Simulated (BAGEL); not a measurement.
# One shape, several levels: singlet [SiH2SClO2]+

Aim: a comparison of 6 runs (HF/STO-3G, HF/def2-SVP, B3LYP/6-31G*, B3LYP/def2-SVP, PBE0/def2-SVP, RI-MP2/def2-SVP) of singlet [SiH2SClO2]+. 

The calculation is run with BAGEL 1.2.2.

### Step 1. The molecule

[SiH2SClO2]+ has 7 atoms, charge +1, and is taken as a singlet. As SMILES of the parent species, `O[Si](O)([S])Cl`. The shape is that of a PBE0-D4/def2-TZVP optimisation. This is one conformer, not always the lowest. That shape belongs to the parent species and isn't relaxed for this state.

Bond lengths: O1–Si2 1.629 Å, Si2–O3 1.620 Å, Si2–S4 2.101 Å, Si2–Cl5 2.052 Å, O1–H6 0.959 Å, O3–H7 0.960 Å. Angles: O1–Si2–O3 106.1°, O1–Si2–S4 115.6°, O1–Si2–Cl5 110.3°, O3–Si2–S4 111.5°, O3–Si2–Cl5 112.0°, S4–Si2–Cl5 101.6°, Si2–O1–H6 117.9°, Si2–O3–H7 116.8°.

### Step 2. The energy at HF/STO-3G (density fitting with qzvpp-jkfit) (run 1)

Contents of input.json:

```json
{ "bagel" : [

{
  "title" : "molecule",
  "basis" : "sto-3g",
  "df_basis" : "qzvpp-jkfit",
  "angstrom" : true,
  "geometry" : [
    { "atom" : "O", "xyz" : [      -0.721300,       0.390200,       1.089800 ] },
    { "atom" : "Si", "xyz" : [       0.021300,      -0.031700,      -0.297300 ] },
    { "atom" : "O", "xyz" : [       0.987900,      -1.278400,       0.072600 ] },
    { "atom" : "S", "xyz" : [      -1.252400,      -0.496200,      -1.902100 ] },
    { "atom" : "Cl", "xyz" : [       1.072800,       1.560300,      -1.054000 ] },
    { "atom" : "H", "xyz" : [      -1.337800,       1.124200,       1.063500 ] },
    { "atom" : "H", "xyz" : [       1.290700,      -1.336400,       0.981700 ] }
  ]
},

{ "title" : "hf", "charge" : 1 },

{ "title" : "print", "file" : "orbitals.molden", "orbitals" : true }

]}
```

The run is started by

```
$ BAGEL_NUM_THREADS=1 BAGEL input.json > input.out
```

What it wrote:

```text
* using 1 threads per process

  ===============================================================
  ===============================================================

  *** Geometry ***

  { "atom" : "O", "xyz" : [     -1.363059,      0.737371,      2.059424 ] },
  { "atom" : "Si", "xyz" : [      0.040251,     -0.059904,     -0.561816 ] },
  { "atom" : "O", "xyz" : [      1.866860,     -2.415826,      0.137194 ] },
  { "atom" : "S", "xyz" : [     -2.366693,     -0.937682,     -3.594448 ] },
  { "atom" : "Cl", "xyz" : [      2.027298,      2.948540,     -1.991771 ] },
  { "atom" : "H", "xyz" : [     -2.528076,      2.124430,      2.009724 ] },
  { "atom" : "H", "xyz" : [      2.439070,     -2.525430,      1.855144 ] },

  Number of auxiliary basis functions:      574

  Since a DF basis is specified, we compute 2- and 3-index integrals:
    o Being stored without compression. Storage requirement is 0.007 GB

  Number of basis functions:       39
  Number of electrons      :       65

    * METHOD: MOLECULE                             0.27

  *** RHF ***

  === Nuclear Repulsion ===
   367.5482869487

      * DIIS with orbital gradients will be used.

  === RHF iteration (sto-3g) ===
      0      -1281.84377932          0.01474910           0.06
      1      -1281.97671460          0.00432516           0.05
      2      -1281.98634025          0.00078698           0.05
[... 25 lines of this table left out ...]
     28      -1281.98741329          0.00000001           0.05
    * SCF iteration converged.

    * Permanent dipole moment:
           (    2.064043,     0.941468,     0.562564) a.u.

    * METHOD: HF                                   1.67

    * METHOD: PRINT                                0.00

  ===============================================================
```

It took 2.1 s on 1 thread of Arm Neoverse V1, shared host.

### Step 3. The energy at HF/def2-SVP (density fitting with qzvpp-jkfit) (run 2)

Contents of calc.json:

```json
{ "bagel" : [

{
  "title" : "molecule",
  "basis" : "svp",
  "df_basis" : "qzvpp-jkfit",
  "angstrom" : true,
  "geometry" : [
    { "atom" : "O", "xyz" : [   -0.721300,    0.390200,    1.089800 ] },
    { "atom" : "Si", "xyz" : [    0.021300,   -0.031700,   -0.297300 ] },
    { "atom" : "O", "xyz" : [    0.987900,   -1.278400,    0.072600 ] },
    { "atom" : "S", "xyz" : [   -1.252400,   -0.496200,   -1.902100 ] },
    { "atom" : "Cl", "xyz" : [    1.072800,    1.560300,   -1.054000 ] },
    { "atom" : "H", "xyz" : [   -1.337800,    1.124200,    1.063500 ] },
    { "atom" : "H", "xyz" : [    1.290700,   -1.336400,    0.981700 ] }
  ]
},
{ "title" : "hf", "charge" : 1 },
{ "title" : "print", "file" : "orbitals.molden", "orbitals" : true }

]}
```

The run is started by

```
$ BAGEL_NUM_THREADS=1 BAGEL calc.json > calc.out
```

What it wrote:

```text
* using 1 threads per process

  ===============================================================
  ===============================================================

  *** Geometry ***

  { "atom" : "O", "xyz" : [     -1.363059,      0.737371,      2.059424 ] },
  { "atom" : "Si", "xyz" : [      0.040251,     -0.059904,     -0.561816 ] },
  { "atom" : "O", "xyz" : [      1.866860,     -2.415826,      0.137194 ] },
  { "atom" : "S", "xyz" : [     -2.366693,     -0.937682,     -3.594448 ] },
  { "atom" : "Cl", "xyz" : [      2.027298,      2.948540,     -1.991771 ] },
  { "atom" : "H", "xyz" : [     -2.528076,      2.124430,      2.009724 ] },
  { "atom" : "H", "xyz" : [      2.439070,     -2.525430,      1.855144 ] },

  Number of auxiliary basis functions:      574

  Since a DF basis is specified, we compute 2- and 3-index integrals:
    o Being stored without compression. Storage requirement is 0.039 GB

  Number of basis functions:       92
  Number of electrons      :       65

    * METHOD: MOLECULE                             0.35

  *** RHF ***

  === Nuclear Repulsion ===
   367.5482869487

      * DIIS with orbital gradients will be used.

  === RHF iteration (svp) ===
      0      -1295.81376838          0.02116213           0.14
      1      -1295.99767719          0.01458708           0.13
      2      -1296.11892128          0.00106004           0.13
[... 28 lines of this table left out ...]
     31      -1296.12094643          0.00000001           0.13
    * SCF iteration converged.

    * Permanent dipole moment:
           (    1.620029,     0.298648,     0.635808) a.u.

    * METHOD: HF                                   4.49

    * METHOD: PRINT                                0.02

  ===============================================================
```

Wall time 5.1 s (1 thread of Arm Neoverse V1, shared host); peak memory 0.16 GiB.

### Step 4. The energy at B3LYP/6-31G(d) (density fitting with qzvpp-jkfit, spherical functions) (run 3)

Contents of job.json:

```json
{ "bagel" : [

{
  "title" : "molecule",
  "basis" : "6-31gs.json",
  "df_basis" : "qzvpp-jkfit",
  "angstrom" : true,
  "geometry" : [
    { "atom" : "O", "xyz" : [      -0.721300,       0.390200,       1.089800 ] },
    { "atom" : "Si", "xyz" : [       0.021300,      -0.031700,      -0.297300 ] },
    { "atom" : "O", "xyz" : [       0.987900,      -1.278400,       0.072600 ] },
    { "atom" : "S", "xyz" : [      -1.252400,      -0.496200,      -1.902100 ] },
    { "atom" : "Cl", "xyz" : [       1.072800,       1.560300,      -1.054000 ] },
    { "atom" : "H", "xyz" : [      -1.337800,       1.124200,       1.063500 ] },
    { "atom" : "H", "xyz" : [       1.290700,      -1.336400,       0.981700 ] }
  ]
},

{ "title" : "ks", "xc_func" : "b3lyp", "charge" : 1 },

{ "title" : "print", "file" : "orbitals.molden", "orbitals" : true }

]}
```

The basis set 6-31G* is read from a file made from the Basis Set Exchange's data (not shown).

The run is started by

```
$ BAGEL_NUM_THREADS=1 BAGEL job.json > job.out
```

What it wrote:

```text
* using 1 threads per process

  ===============================================================
  ===============================================================

  *** Geometry ***

[... 20 lines left out ...]
    * Removing 13608 points whose weight is below 1.00e-10
[... 2 lines left out ...]
  === Nuclear Repulsion ===
   367.5482869487

       - DIIS with orbital gradients will be used.

  === KS iteration (b3lyp / 6-31gs.json) ===
      0      -1252.81859390          0.15686984           0.46
      1      -1202.51780521          0.18301568           0.44
      2      -1208.07146281          0.13916610           0.44
[... 31 lines of this table left out ...]
     34      -1299.24162651          0.00000001           0.43
    * SCF iteration converged.

    * Permanent dipole moment:
           (    0.801481,    -0.161348,    -0.031011) a.u.

    * METHOD: KS                                  15.76

    * METHOD: PRINT                                0.02

  ===============================================================
```

Wall time 17 s (1 thread of Arm Neoverse V1, shared host); peak memory 0.42 GiB.

Runs 4 to 5 aren't shown in full; the table further down has their settings and results.

### Step 5. The energy at RI-MP2/def2-SVP (density fitting with qzvpp-jkfit) (run 6)

Contents of mp2.json:

```json
{ "bagel" : [

{
  "title" : "molecule",
  "basis" : "svp",
  "df_basis" : "qzvpp-jkfit",
  "angstrom" : "true",
  "geometry" : [
    { "atom" : "O", "xyz" : [   -0.721300,    0.390200,    1.089800 ] },
    { "atom" : "Si", "xyz" : [    0.021300,   -0.031700,   -0.297300 ] },
    { "atom" : "O", "xyz" : [    0.987900,   -1.278400,    0.072600 ] },
    { "atom" : "S", "xyz" : [   -1.252400,   -0.496200,   -1.902100 ] },
    { "atom" : "Cl", "xyz" : [    1.072800,    1.560300,   -1.054000 ] },
    { "atom" : "H", "xyz" : [   -1.337800,    1.124200,    1.063500 ] },
    { "atom" : "H", "xyz" : [    1.290700,   -1.336400,    0.981700 ] }
  ]
},
{ "title" : "hf", "charge" : 1 },
{ "title" : "mp2", "charge" : 1, "ncore" : 17 }

]}
```

The run is started by

```
$ BAGEL_NUM_THREADS=1 BAGEL mp2.json > mp2.out
```

What it wrote:

```text
* using 1 threads per process

  ===============================================================
  ===============================================================

  *** Geometry ***

[... 31 lines left out ...]
    * SCF iteration converged.
[... 1 line left out ...]
    * Permanent dipole moment:
[... 2 lines left out ...]
    * METHOD: HF                                   4.47

  *** RHF ***

  === Nuclear Repulsion ===
   367.5482869487

      * DIIS with orbital gradients will be used.

  === RHF iteration (svp) ===
      0      -1296.12094643          0.00000001           0.14
    * SCF iteration converged.

    * Permanent dipole moment:
           (    1.620029,     0.298648,     0.635808) a.u.

  === DF-MP2 calculation ===

    * freezing 17 orbitals
    * 3-index integral transformation done
    * assembly done

      MP2 correlation energy:   -0.6949210189      0.06

      MP2 total energy:       -1296.8158674503

    * METHOD: MP2                                  0.35

  ===============================================================
```

It took 5.4 s on 1 thread of Arm Neoverse V1, shared host; peak memory 0.16 GiB.

### Step 6. All runs side by side

```
run                                                                 level  frozen core orbitals   energy (Eh)  HOMO energy (eV)  LUMO energy (eV)  HOMO–LUMO gap (eV)  wall time
  1                          HF/STO-3G (density fitting with qzvpp-jkfit)                     –  -1281.987413            -15.86             -7.39                8.47      2.1 s
  2                        HF/def2-SVP (density fitting with qzvpp-jkfit)                     –  -1296.120946            -18.13             -9.95                8.17      5.1 s
  3  B3LYP/6-31G* (density fitting with qzvpp-jkfit, spherical functions)                     –  -1299.241627            -14.23            -13.15                1.08       17 s
  4                     B3LYP/def2-SVP (density fitting with qzvpp-jkfit)                     –  -1298.837133            -14.19            -13.11                1.09       20 s
  5                      PBE0/def2-SVP (density fitting with qzvpp-jkfit)                     –  -1298.217606            -14.58            -13.12                1.46       19 s
  6                    RI-MP2/def2-SVP (density fitting with qzvpp-jkfit)                    17  -1296.815867                 –                 –                   –      5.4 s
```

### Step 7. What came out

| quantity | value |
| --- | --- |
| run 6: total energy | -1296.81587 Eh |
| run 6: correlation energy (17 core orbitals frozen) | -694.9 mEh |

Among the like runs compared (one geometry, species and surroundings), the HOMO–LUMO gap runs from 1.08 eV (B3LYP/6-31G*) to 8.47 eV (HF/STO-3G). The two ends differ in method and basis. Totals of different functionals can't be ranked against each other. In run 1 the basis is minimal, so dipoles, gaps and forces are rough. All runs together took 68 s, the longest 20 s.
